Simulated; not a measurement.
**Ge: a trial structure relaxed**

Aim: relax a trial structure of Ge and see where it ends.

Computed with an electronic-structure code (DFT PBE, scalar-relativistic, plane waves, PAW, unless a step's input says otherwise).

### Step 1. Starting point

Symmetry: Pmmn, No. 59, orthorhombic system. Conventional cell: a = 3.217 Å, b = 3.663 Å, c = 3.847 Å, α = 90.00°, β = 90.00°, γ = 90.00°. Ge (site symmetry mm2) is surrounded by 4 Ge at 2.48 Å.

Structure file:

```cif
data_structure
_symmetry_space_group_name_H-M 'P 1'
_symmetry_Int_Tables_number 1
_cell_length_a 3.2173
_cell_length_b 3.6631
_cell_length_c 3.8474
_cell_angle_alpha 90.000
_cell_angle_beta 90.000
_cell_angle_gamma 90.000
_cell_volume 45.34
loop_
_atom_site_label
_atom_site_type_symbol
_atom_site_fract_x
_atom_site_fract_y
_atom_site_fract_z
_atom_site_occupancy
Ge1 Ge 0.50000 0.00000 0.55920 1
Ge2 Ge 0.00000 0.50000 0.44080 1
```

The cell is invented: random cell by space group and Wyckoff sites (Pmmn, No. 59). The dimensions are guesses.

### Step 2. The guess as it stands, on a coarse mesh

input.yaml reads:

```yaml
crystal:
  lattice:
    - [3.21728481, 0.0, 0.0]
    - [0.0, 3.66307407, 0.0]
    - [0.0, 0.0, 3.84742749]
  atoms:
    - { symbol: Ge, position: [0.5, 0.0, 0.55919636] }
    - { symbol: Ge, position: [0.0, 0.5, 0.44080364] }
basis:
  ecutwfc: 420
kpoints:
  mp_grid: { grid: [6, 6, 4] }
hamiltonian:
  xc: pbe
scf:
  occupations: { method: gaussian, width: 0.1 }
  lower_state_search: "off"
output:
  forces: true
  stress: true
  eigenvalues: true
```

Launch:

```console
$ dft run input.yaml --threads 1 --pin off --max-ram 2560MiB --backend cpu --events-out ev --progress --plain --runs-dir out
```

Log, cut to the lines that bear on the results:

```text
Warning: RAYON_NUM_THREADS=1 ignored (pool sized by the plan → 1); use --threads N
[...]
Pseudopotentials: kind: paw
Pseudopotential: Ge, paw, valence charge 14, recommended cutoff 420 eV (normal), Ge.paw
Functional definition: PBE
[...]
Crystal: 2 atoms, lattice volume = 45.343 Å³
Basis set: ecut = 420 eV, 887 PW (Γ), exchange–correlation on 48×50×54 points (8 copies of the dense FFT grid, shifted against one another)
Bands: 18, of which v1, the nominal top of the filled ones, is band 14 counted from 1 (13 counted from 0)
Symmetry: 8 space group operations
Space group: Pmmn (ITA 59), of the structure as read, at distance tolerance 3.6e-5 Å
k-points: 48 of 144
[...]
SCF iter   1: F=—  HF=-8588.595960 eV  |F-HF|=—  |Δ(HF+E_count)|=         —  Δρ=1.92e-3  dr2=1.14e-3  ethr=1.77e-3  ⟨swp⟩=5.5  Hψ=3983  notcnv=0
[...]
SCF iter   6: F=-8588.595727 eV  HF=-8588.595727 eV  |F-HF|=3.85e-8  |Δ(HF+E_count)|=   3.83e-7  Δρ=9.82e-6  dr2=2.86e-8  ethr=3.57e-10  ⟨swp⟩=5.5  Hψ=3899  notcnv=0
[...]
SCF converged after 6 iterations
Free energy (F): -8588.595727 eV
[...]
E sigma→0 (E₀):  -8588.593523 eV
Entropy (-TS):   -0.004408 eV (-2.204 meV/atom)
Fermi energy:    8.368340 eV
[...]
--- Forces (eV/Å), atoms counted from 1 ---
  atom   1  Ge     0.00000000     0.00000000     0.70809401
  atom   2  Ge     0.00000000     0.00000000    -0.70809401
[...]
--- Stress (GPa, compression-positive) ---
       12.813411       0.000000       0.000000
        0.000000      16.436598       0.000000
        0.000000       0.000000      -3.448810
  P = ⅓ Tr σ = 8.6004 GPa (86.004 kbar)
--- Band table (eV; the first three rows and the last of 48) ---
  k-point 0: bands = ["-16.6150", "-16.4994", "-16.4568", "-16.3736", "-16.3598", "-16.3048", "-16.2694", "-16.2625", "-16.1799", "-16.0449", "-4.6076", "5.8297", "5.9018", "8.0572", "8.6598", "10.4793", "13.5132", "16.6944"]
[...]
```

Run time: 3.8 s. Hardware: 1 thread of Arm Neoverse N1, shared host; peak memory 0.3 GiB.

Read-out: pressure 8.6 GPa, largest force 0.71 eV/Å, gap on this mesh none (metal). A guess like this is first relaxed loosely on the coarse mesh.

### Step 3. Coarse relaxation

Edit input.yaml of step 2 so:

```diff
@@ -21 +21,6 @@
   eigenvalues: true
+relax:
+  adjacent_minimum: "off"
+  f_tol: 0.04
+  max_steps: 70
+  cell: { stress_tol: 0.4 }
```

Launch:

```console
$ dft run input.yaml --threads 1 --pin off --max-ram 2560MiB --backend cpu --events-out ev --progress --plain --runs-dir out
```

Log:

```text
Warning: RAYON_NUM_THREADS=1 ignored (pool sized by the plan → 1); use --threads N
Engine: dft, aarch64-unknown-linux-gnu
[... 3 set-up lines as earlier in the session ...]
  parameter kappa = 0.804
  parameter beta = 0.06672455060314922
  exchange = pbe_x(kappa = kappa, mu = beta*pi^2/3)
  correlation = pbe_c(beta = beta)
Crystal: 2 atoms, lattice volume = 45.343 Å³
Basis set: ecut = 420 eV, 887 PW (Γ), exchange–correlation on 48×50×54 points (8 copies of the dense FFT grid, shifted against one another)
Bands: 18, of which v1, the nominal top of the filled ones, is band 14 counted from 1 (13 counted from 0)
[... 2 set-up lines as earlier in the session ...]
k-points: 48 of 144
Non-local potential: Ge, projectors of the file, l = 0: 2, l = 1: 2, l = 2: 3, l = 3: 1
PAW form: soft (Blöchl's): semilocal exchange-correlation on the pseudo side does not see the compensation charge
PAW one-centre angular grid: Ge, 590 points (default); XC on 64 Gauss nodes
Initial density: superposition of atomic densities (neutral atoms: chi_scale 0, normalization atom), corrected by the library's trained network
Initial wavefunctions: pseudopotential atomic-orbital guess
Functional: x = pbe(κ = 0.804, μ = 0.2195149727645171), c = pbe(β = 0.06672455060314922)
SCF iter   1: F=—  HF=-8588.595960 eV  |F-HF|=—  |Δ(HF+E_count)|=         —  Δρ=1.92e-3  dr2=1.14e-3  ethr=1.77e-3  ⟨swp⟩=5.5  Hψ=3983  notcnv=0
preconditioner: auto → LDOS  [metal: Δε(μ)=0.031 eV  Ē_g=23.292 eV  σ=0.100 eV  W_gap=0.17  n_scr=10 (ndim 8)  ℏωp=29.2 eV  f_vac=0.013  D(μ)=0.88/eV (n_scr^D=4)  β→1.0]
SCF iter   2: F=—  HF=-8588.595857 eV  |F-HF|=—  |Δ(HF+E_count)|=   1.04e-4  Δρ=9.15e-4  dr2=2.12e-4  ethr=4.06e-6  ⟨swp⟩=2.0  Hψ=1920  notcnv=0
preconditioner: auto → Kerker (q_TF=auto, 2.518 Å⁻¹)  [metal: Δε(μ)=0.037 eV  Ē_g=23.262 eV  σ=0.100 eV  W_gap=0.21  n_scr=10 (ndim 8)  ℏωp=29.2 eV  f_vac=0.007  D(μ)=0.88/eV (n_scr^D=4)  β→0.5]
SCF iter   3: F=—  HF=-8588.595682 eV  |F-HF|=—  |Δ(HF+E_count)|=   1.75e-4  Δρ=3.03e-4  dr2=3.33e-5  ethr=7.58e-7  ⟨swp⟩=2.0  Hψ=1527  notcnv=0
SCF iter   4: F=—  HF=-8588.595720 eV  |F-HF|=—  |Δ(HF+E_count)|=   3.80e-5  Δρ=1.23e-4  dr2=6.08e-6  ethr=1.19e-7  ⟨swp⟩=2.0  Hψ=973  notcnv=0
SCF iter   5: F=—  HF=-8588.595727 eV  |F-HF|=—  |Δ(HF+E_count)|=   7.05e-6  Δρ=2.86e-5  dr2=3.36e-7  ethr=2.17e-8  ⟨swp⟩=3.0  Hψ=1543  notcnv=0
SCF iter   6: F=-8588.595727 eV  HF=-8588.595727 eV  |F-HF|=3.85e-8  |Δ(HF+E_count)|=   3.83e-7  Δρ=9.82e-6  dr2=2.86e-8  ethr=3.57e-10  ⟨swp⟩=5.5  Hψ=3899  notcnv=0
SCF 1 converged in 6 iterations: F = -8588.595727 eV  dr2 = 2.86e-8
relax step   1: F+E_penalty+E_count = -8588.59572692 eV  Δ(F+E_penalty+E_count) = +0.000e0 eV  max|allowed force component| = 7.081e-1 eV/Å  Δτ_max = 0.0000 Å  P = +8.600 GPa  Ω = 45.343 Å³  (6 SCF iters, dr2 threshold 1.00e-7 eV, accepted)
Crystal: 2 atoms, lattice volume = 46.327 Å³
Basis set: ecut = 420 eV, 911 PW (Γ), exchange–correlation on 48×50×54 points (8 copies of the dense FFT grid, shifted against one another)
Initial density: handed on by an earlier stage of this run
Initial wavefunctions: those handed on with the density
iter 1 solved again at ethr=2.59e-5 eV; its pass at ethr=3.10e-3 eV (dr2=7.26e-3 eV) is discarded
SCF iter   1: F=—  HF=-8588.916177 eV  |F-HF|=—  |Δ(HF+E_count)|=         —  Δρ=3.58e-3  dr2=7.57e-3  ethr=2.59e-5  ⟨swp⟩=1.4  Hψ=5587  notcnv=0
preconditioner: auto → none  [insulator: Δε(μ)=0.166 eV  Ē_g=22.970 eV  σ=0.100 eV  W_gap=0.66  n_scr=10 (ndim 8)  ℏωp=28.9 eV  f_vac=0.000  D(μ)=0.38/eV (n_scr^D=0)  ε∞_Penn≈2.6]
SCF iter   2: F=—  HF=-8588.914619 eV  |F-HF|=—  |Δ(HF+E_count)|=   1.56e-3  Δρ=1.42e-3  dr2=6.55e-4  ethr=2.59e-5  ⟨swp⟩=2.0  Hψ=1037  notcnv=0
SCF iter   3: F=—  HF=-8588.914807 eV  |F-HF|=—  |Δ(HF+E_count)|=   1.88e-4  Δρ=3.89e-4  dr2=3.08e-5  ethr=2.34e-6  ⟨swp⟩=2.0  Hψ=1017  notcnv=0
SCF iter   4: F=—  HF=-8588.914861 eV  |F-HF|=—  |Δ(HF+E_count)|=   5.46e-5  Δρ=3.73e-5  dr2=2.57e-7  ethr=1.10e-7  ⟨swp⟩=2.4  Hψ=1273  notcnv=0
SCF iter   5: F=-8588.914861 eV  HF=-8588.914862 eV  |F-HF|=1.64e-7  |Δ(HF+E_count)|=   4.05e-7  Δρ=1.56e-5  dr2=5.63e-8  ethr=7.14e-10  ⟨swp⟩=5.0  Hψ=3920  notcnv=0
SCF 2 converged in 5 iterations: F = -8588.914861 eV  dr2 = 5.63e-8
relax step   2: F+E_penalty+E_count = -8588.91486134 eV  Δ(F+E_penalty+E_count) = -3.191e-1 eV  max|allowed force component| = 5.164e-1 eV/Å  Δτ_max = 0.0523 Å  P = +1.719 GPa  Ω = 46.327 Å³  energy of the carried Pulay correction = -1.701e-4 eV  (5 SCF iters, dr2 threshold 2.00e-7 eV, accepted)
Crystal: 2 atoms, lattice volume = 44.898 Å³
Basis set: ecut = 420 eV, 885 PW (Γ), exchange–correlation on 48×50×54 points (8 copies of the dense FFT grid, shifted against one another)
iter 1 solved again at ethr=2.42e-5 eV; its pass at ethr=3.10e-3 eV (dr2=6.79e-3 eV) is discarded
SCF iter   1: F=—  HF=-8589.143131 eV  |F-HF|=—  |Δ(HF+E_count)|=         —  Δρ=4.24e-3  dr2=7.24e-3  ethr=2.42e-5  ⟨swp⟩=1.6  Hψ=5167  notcnv=0
preconditioner: auto → none  [insulator: Δε(μ)=0.200 eV  Ē_g=22.843 eV  σ=0.100 eV  W_gap=0.73  n_scr=14 (ndim 8)  ℏωp=29.3 eV  f_vac=0.000  D(μ)=0.27/eV (n_scr^D=0)  ε∞_Penn≈2.6]
SCF iter   2: F=—  HF=-8589.141554 eV  |F-HF|=—  |Δ(HF+E_count)|=   1.58e-3  Δρ=1.77e-3  dr2=8.94e-4  ethr=2.42e-5  ⟨swp⟩=2.0  Hψ=1009  notcnv=0
SCF iter   3: F=—  HF=-8589.141551 eV  |F-HF|=—  |Δ(HF+E_count)|=   3.21e-6  Δρ=3.17e-4  dr2=2.02e-5  ethr=3.19e-6  ⟨swp⟩=1.9  Hψ=1007  notcnv=0
SCF iter   4: F=—  HF=-8589.141579 eV  |F-HF|=—  |Δ(HF+E_count)|=   2.81e-5  Δρ=4.08e-5  dr2=4.43e-7  ethr=7.22e-8  ⟨swp⟩=2.9  Hψ=1553  notcnv=0
SCF iter   5: F=-8589.141579 eV  HF=-8589.141580 eV  |F-HF|=1.45e-7  |Δ(HF+E_count)|=   4.62e-7  Δρ=2.03e-5  dr2=8.20e-8  ethr=7.14e-10  ⟨swp⟩=5.2  Hψ=3991  notcnv=0
SCF 3 converged in 5 iterations: F = -8589.141579 eV  dr2 = 8.20e-8
relax step   3: F+E_penalty+E_count = -8589.14157947 eV  Δ(F+E_penalty+E_count) = -2.267e-1 eV  max|allowed force component| = 4.471e-1 eV/Å  Δτ_max = 0.1066 Å  P = -0.777 GPa  Ω = 44.898 Å³  energy of the carried Pulay correction = +7.804e-5 eV  (5 SCF iters, dr2 threshold 2.00e-7 eV, accepted)
[... from here on, the SCF cycles and remarks between the steps are left out ...]
relax step   4: F+E_penalty+E_count = -8589.28778639 eV  Δ(F+E_penalty+E_count) = -1.462e-1 eV  max|allowed force component| = 1.945e-1 eV/Å  Δτ_max = 0.1011 Å  P = -1.787 GPa  Ω = 43.033 Å³  energy of the carried Pulay correction = +4.142e-4 eV  (5 SCF iters, dr2 threshold 2.00e-7 eV, accepted)
relax step   5: F+E_penalty+E_count = -8589.35455272 eV  Δ(F+E_penalty+E_count) = -6.677e-2 eV  max|allowed force component| = 1.597e-1 eV/Å  Δτ_max = 0.0964 Å  P = -0.868 GPa  Ω = 40.696 Å³  energy of the carried Pulay correction = +8.559e-4 eV  (6 SCF iters, dr2 threshold 2.00e-7 eV, accepted)
relax step   6: F+E_penalty+E_count = -8589.35920845 eV  Δ(F+E_penalty+E_count) = -4.656e-3 eV  max|allowed force component| = 8.908e-2 eV/Å  Δτ_max = 0.1103 Å  P = +0.654 GPa  Ω = 39.083 Å³  energy of the carried Pulay correction = +1.175e-3 eV  (5 SCF iters, dr2 threshold 2.00e-7 eV, accepted)
relax step   7: F+E_penalty+E_count = -8589.36941830 eV  Δ(F+E_penalty+E_count) = -1.021e-2 eV  max|allowed force component| = 5.401e-2 eV/Å  Δτ_max = 0.0202 Å  P = -0.228 GPa  Ω = 39.810 Å³  energy of the carried Pulay correction = +1.030e-3 eV  (5 SCF iters, dr2 threshold 2.00e-7 eV, accepted)
relax step   8: F+E_penalty+E_count = -8589.37150770 eV  Δ(F+E_penalty+E_count) = -2.089e-3 eV  max|allowed force component| = 8.225e-3 eV/Å  Δτ_max = 0.0258 Å  P = -0.172 GPa  Ω = 39.966 Å³  energy of the carried Pulay correction = +9.989e-4 eV  (5 SCF iters, dr2 threshold 2.00e-7 eV, accepted)
relax step   9: F+E_penalty+E_count = -8589.36835492 eV  Δ(F+E_penalty+E_count) = +3.153e-3 eV  max|allowed force component| = 1.467e-1 eV/Å  Δτ_max = 0.0549 Å  P = -0.088 GPa  Ω = 40.241 Å³  energy of the carried Pulay correction = +9.447e-4 eV  (4 SCF iters, dr2 threshold 2.00e-7 eV, rejected (line search))
relax step  10: F+E_penalty+E_count = -8589.37407870 eV  Δ(F+E_penalty+E_count) = -2.571e-3 eV  max|allowed force component| = 1.305e-2 eV/Å  Δτ_max = 0.0038 Å  P = -0.116 GPa  Ω = 39.980 Å³  energy of the carried Pulay correction = +9.961e-4 eV  (6 SCF iters, accepted)
relax step  11: F+E_penalty+E_count = -8589.37446235 eV  Δ(F+E_penalty+E_count) = -3.837e-4 eV  max|allowed force component| = 1.242e-2 eV/Å  Δτ_max = 0.0061 Å  P = -0.122 GPa  Ω = 40.040 Å³  energy of the carried Pulay correction = +9.843e-4 eV  (3 SCF iters, dr2 threshold 2.00e-7 eV, accepted)
Basis set: ecut = 420 eV, 785 PW (Γ), exchange–correlation on 48×54×48 points (8 copies of the dense FFT grid, shifted against one another)
Initial wavefunctions: pseudopotential atomic-orbital guess (no wavefunctions were taken with the density)
iter 1 solved again at ethr=9.29e-8 eV; its pass at ethr=3.10e-3 eV (dr2=2.60e-5 eV) is discarded
SCF iter   1: F=—  HF=-8589.369805 eV  |F-HF|=—  |Δ(HF+E_count)|=         —  Δρ=1.46e-3  dr2=1.92e-5  ethr=9.29e-8  ⟨swp⟩=3.0  Hψ=5714  notcnv=0
SCF iter   2: F=—  HF=-8589.372951 eV  |F-HF|=—  |Δ(HF+E_count)|=   3.15e-3  Δρ=7.44e-4  dr2=5.66e-6  ethr=6.85e-8  ⟨swp⟩=2.0  Hψ=1509  notcnv=0
SCF iter   3: F=—  HF=-8589.373972 eV  |F-HF|=—  |Δ(HF+E_count)|=   1.02e-3  Δρ=1.45e-4  dr2=2.48e-7  ethr=2.02e-8  ⟨swp⟩=2.6  Hψ=1467  notcnv=0
SCF iter   4: F=—  HF=-8589.374009 eV  |F-HF|=—  |Δ(HF+E_count)|=   3.74e-5  Δρ=1.14e-5  dr2=3.20e-8  ethr=8.87e-10  ⟨swp⟩=2.0  Hψ=1344  notcnv=0
SCF iter   5: F=—  HF=-8589.374010 eV  |F-HF|=—  |Δ(HF+E_count)|=   1.06e-7  Δρ=2.42e-6  dr2=3.18e-9  ethr=1.14e-10  ⟨swp⟩=2.6  Hψ=1533  notcnv=0
SCF iter   6: F=-8589.374010 eV  HF=-8589.374010 eV  |F-HF|=2.26e-10  |Δ(HF+E_count)|=  2.89e-10  Δρ=1.27e-6  dr2=6.85e-10  ethr=4.57e-12  ⟨swp⟩=4.0  Hψ=2587  notcnv=0
SCF 12 converged in 6 iterations: F = -8589.374010 eV  dr2 = 6.85e-10
relax step  12: F+E_penalty+E_count = -8589.37400955 eV  Δ(F+E_penalty+E_count) = +4.528e-4 eV  max|allowed force component| = 1.255e-2 eV/Å  Δτ_max = 0.0000 Å  P = -0.109 GPa  Ω = 40.040 Å³  stress off target by 2.63e-1 GPa  SCF on the basis re-selected at this cell (its energy is not comparable with the rows above)  (6 SCF iters)
basis re-selected at this cell: Δ(F+E_penalty+E_count) = +4.528e-4 eV, ΔP = +0.013 GPa vs the last step (what re-selecting the basis moved, of the pressure what is left beyond the Pulay correction that the steps carried, after the strain that the cell walked since its last selection, with what the two solves' SCF thresholds leave and, on support functions, any second-order correction that the steps lacked; it is no measure of the basis error at this ecutwfc). The dense FFT grid was sized anew with the basis: this SCF ran on 24×27×24 points, the steps before it on 24×25×27, so part of this shift can come from that change (see relax.cell in the input reference). This SCF's stress stands 2.63e-1 GPa from its target on what of the cell is left free (relax.cell.stress_tol is 4.00e-1 GPa) and its largest allowed force component is 1.25e-2 eV/Å (relax.f_tol is 4.00e-2 eV/Å): within both
SCF converged after 6 iterations
Free energy (F): -8589.374010 eV
Harris-Foulkes:  -8589.374010 eV  (|F-HF|=2.26e-10)
Internal energy: -8589.372757 eV  (E = F + TS)
E sigma→0 (E₀):  -8589.373383 eV
Entropy (-TS):   -0.001253 eV (-0.626 meV/atom)
Fermi energy:    10.456627 eV
--- Per-component energies (eV) ---
  E_band       = -249.812146
  E_kinetic    = 219.718206
  E_local      = -4397.476095  (includes V_loc(G=0)·N_el)
  E_nonlocal   = 830.221137
  E_hartree    = 1919.368962
  E_xc         = -150.815416
  E_vxc        = -128.515472  (∫ρ·V_xc dr)
  E_paw        = -4032.480343  (= ΣΔE_a)
  E_vpaw       = -612.499332  (= ΣTr[D̂ρ^β])
  E_aug_tail   = 0.000757  (compensation charges beyond the density's cutoff)
  E_ewald      = -2977.909965
  E_smearing   = -0.001253  (= −TS)
  E_closure    = -0.000000  (closes the sum)
  Σ components = -8589.374010   (vs F -8589.374010, Δ=0.00e0)
--- Forces (eV/Å), atoms counted from 1 ---
  atom   1  Ge    -0.00000000     0.00000000     0.01254888
  atom   2  Ge     0.00000000    -0.00000000    -0.01254888
  max |Σ_I F_I| component: 3.47e-18 eV/Å
--- Stress (GPa, compression-positive) ---
        0.079062       0.000000       0.000000
        0.000000      -0.143268       0.000000
        0.000000       0.000000      -0.262652
  P = ⅓ Tr σ = -0.1090 GPa (-1.090 kbar)
--- Band table (eV; the first three rows and the last of 48) ---
  k-point 0: bands = ["-14.5494", "-14.5390", "-14.5025", "-14.4916", "-14.4770", "-14.4755", "-14.4347", "-14.4111", "-14.4049", "-14.3524", "-2.5927", "6.3069", "7.3303", "10.4559", "12.7332", "14.3104", "14.8404", "18.5063"]
  k-point 1: bands = ["-14.5415", "-14.5259", "-14.4804", "-14.4789", "-14.4767", "-14.4630", "-14.4503", "-14.4312", "-14.4087", "-14.3585", "-1.7140", "5.6222", "8.1951", "8.8754", "11.2853", "15.1007", "15.6166", "16.3387"]
  k-point 2: bands = ["-14.5330", "-14.5157", "-14.4789", "-14.4708", "-14.4700", "-14.4592", "-14.4523", "-14.4338", "-14.4131", "-14.3652", "0.0176", "2.7356", "9.7008", "10.1795", "11.5582", "12.6964", "13.4093", "16.1012"]
  k-point 47: bands = ["-14.4900", "-14.4900", "-14.4893", "-14.4893", "-14.4655", "-14.4655", "-14.4330", "-14.4330", "-14.4047", "-14.4047", "4.4368", "4.4368", "7.3144", "7.3144", "8.2764", "8.2764", "10.8301", "10.8301"]
--- Relaxed structure (11 steps of the walk, 10 accepted, 1 SCFs on fresh bases) ---
  F+E_penalty+E_count = -8589.37400955 eV   max|allowed force component| = 1.255e-2 eV/Å   (the final SCF, on the basis selected at the relaxed cell)
  cell:  # Å, volume = 40.0399 Å³
    - [3.301479250226489, 0.0, 0.0]
    - [0.0, 3.883652712902748, 0.0]
    - [0.0, 0.0, 3.1228016045154696]
  atoms:
    - { symbol: Ge, position: [0.49999999999999994, 0.0, 0.6659545632042602] }
    - { symbol: Ge, position: [0.0, 0.4999999999999999, 0.33404543679574006] }
```

Run time: 50 s. Hardware: 1 thread of Arm Neoverse N1, shared host; peak memory 0.32 GiB.

Step by step:

| step | E - E(step 1) (eV/cell) | largest force component (eV/Å) | pressure (GPa) | volume (Å³) |
| --- | --- | --- | --- | --- |
| 1 | 0.0000 | 0.7081 | 8.60 | 45.34 |
| 2 | -0.3191 | 0.5164 | 1.72 | 46.33 |
| 3 | -0.5459 | 0.4471 | -0.78 | 44.90 |
| 4 | -0.6921 | 0.1945 | -1.79 | 43.03 |
| 5 | -0.7588 | 0.1597 | -0.87 | 40.70 |
| 6 | -0.7635 | 0.0891 | 0.65 | 39.08 |
| 7 | -0.7737 | 0.0540 | -0.23 | 39.81 |
| 8 | -0.7758 | 0.0082 | -0.17 | 39.97 |
| 9 | -0.7726 | 0.1467 | -0.09 | 40.24 |
| 10 | -0.7784 | 0.0130 | -0.12 | 39.98 |
| 11 | -0.7787 | 0.0124 | -0.12 | 40.04 |
| 12 | -0.7783 | 0.0125 | -0.11 | 40.04 |

Step 1 is the start. Step 12 repeats the geometry before it on a plane-wave basis chosen anew for that cell, so its energy need not be comparable with the rows above. Step 9 was tried and not accepted.

|  | before | after | change |
| --- | --- | --- | --- |
| a (Å) | 3.217 | 3.301 | +2.6 % |
| b (Å) | 3.663 | 3.884 | +6.0 % |
| c (Å) | 3.847 | 3.123 | -18.8 % |
| volume (Å³/atom) | 22.67 | 20.02 | -11.7 % |
| shortest distance (Å) | 2.480 | 2.751 | +10.9 % |
| space group (0.01 Å) | Pmmn | Pmmn | same |

The run keeps the 8 symmetry operations of the start, so it could not have lowered the symmetry.

(Continued in part 2 of 2.)
